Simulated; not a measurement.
# W2Br3: a trial structure relaxed

Where does this trial cell of W2Br3 go when cell and atoms are let free?

Computed with an electronic-structure code (DFT PBE, scalar-relativistic, plane waves, PAW, unless a step's input says otherwise).

1 further run of the same task is left out (set aside as unsound or not needed).

### Step 1. The system as given

The structure is cubic, space group Pm-3m (No. 221). Conventional cell: a = 5.353 Å, b = 5.353 Å, c = 5.353 Å, α = 90.00°, β = 90.00°, γ = 90.00°. W (site symmetry m-3m) has 12 Br at 3.79 Å as nearest neighbours. W (site symmetry m-3m) has 6 Br at 2.68 Å as nearest neighbours. Br (site symmetry 4/mmm) has 6 W at 2.68 to 3.79 Å as nearest neighbours.

Coordinates:

```
W Br
1.0
     5.35309    0.00000    0.00000
     0.00000    5.35309    0.00000
     0.00000    0.00000    5.35309
W Br
2 3
Direct
  0.50000 0.50000 0.50000
  0.00000 0.00000 0.00000
  0.50000 0.00000 0.00000
  0.00000 0.50000 0.00000
  0.00000 0.00000 0.50000
```

Recipe of the guess: random cell by space group and Wyckoff sites (Pm-3m, No. 221). Lengths come from tabulated atomic sizes and are only a guess.

### Step 2. The guess as it stands, on a coarse mesh

Input file input.yaml:

```yaml
crystal:
  lattice:
    - [5.35309124, 0.0, 0.0]
    - [0.0, 5.35309124, 0.0]
    - [0.0, 0.0, 5.35309124]
  atoms:
    - { symbol: W, position: [0.5, 0.5, 0.5] }
    - { symbol: W, position: [0.0, 0.0, 0.0] }
    - { symbol: Br, position: [0.5, 0.0, 0.0] }
    - { symbol: Br, position: [0.0, 0.5, 0.0] }
    - { symbol: Br, position: [0.0, 0.0, 0.5] }
basis:
  ecutwfc: 420
kpoints:
  mp_grid: { grid: [4, 4, 4] }
hamiltonian:
  xc: pbe
scf:
  occupations: { method: gaussian, width: 0.1 }
  lower_state_search: "off"
output:
  forces: true
  stress: true
  eigenvalues: true
```

On the command line:

```
> dft run input.yaml --threads 1 --pin off --max-ram 2560MiB --backend cpu --events-out ev --progress --plain --runs-dir out
```

Standard output (excerpt; [...] marks lines left out):

```text
Warning: RAYON_NUM_THREADS=1 ignored (pool sized by the plan → 1); use --threads N
[...]
Pseudopotentials: kind: paw
Pseudopotential: W, paw, valence charge 14, recommended cutoff 420 eV (normal), W.paw
Pseudopotential: Br, paw, valence charge 7, recommended cutoff 420 eV (normal), Br.paw
Functional definition: PBE
[...]
Crystal: 5 atoms, lattice volume = 153.396 Å³
Basis set: ecut = 420 eV, 2969 PW (Γ), exchange–correlation on 72×72×72 points (8 copies of the dense FFT grid, shifted against one another)
Bands: 30, of which v1, the nominal top of the filled ones, is band 25 counted from 1 (24 counted from 0)
Symmetry: 48 space group operations
Space group: Pm-3m (ITA 221), of the structure as read, at distance tolerance 5.4e-5 Å
[...]
SCF converged after 11 iterations
Free energy (F): -29108.184295 eV
[...]
E sigma→0 (E₀):  -29108.113190 eV
Entropy (-TS):   -0.142210 eV (-28.442 meV/atom)
Fermi energy:    6.794718 eV
[...]
--- Forces (eV/Å), atoms counted from 1 ---
  atom   1  W      0.00000000    -0.00000000    -0.00000000
  atom   2  W     -0.00000000     0.00000000    -0.00000000
  atom   3  Br    -0.00000000    -0.00000000    -0.00000000
  atom   4  Br     0.00000000     0.00000000     0.00000000
  atom   5  Br     0.00000000    -0.00000000    -0.00000000
[...]
--- Stress (GPa, compression-positive) ---
       -6.996085       0.000000       0.000000
        0.000000      -6.996085       0.000000
        0.000000       0.000000      -6.996085
  P = ⅓ Tr σ = -6.9961 GPa (-69.961 kbar)
--- Band table (eV; the first three rows and the last of 10) ---
[...]
```

Run time: 1.8 s. Hardware: 1 thread of Intel Xeon 6975P-C (Granite Rapids), shared host; peak memory 0.4 GiB.

Read-out: pressure -7.0 GPa, largest force 0.00 eV/Å, gap on this mesh none (metal). A cheap, loose relaxation comes first.

[end of part 1 of 4]
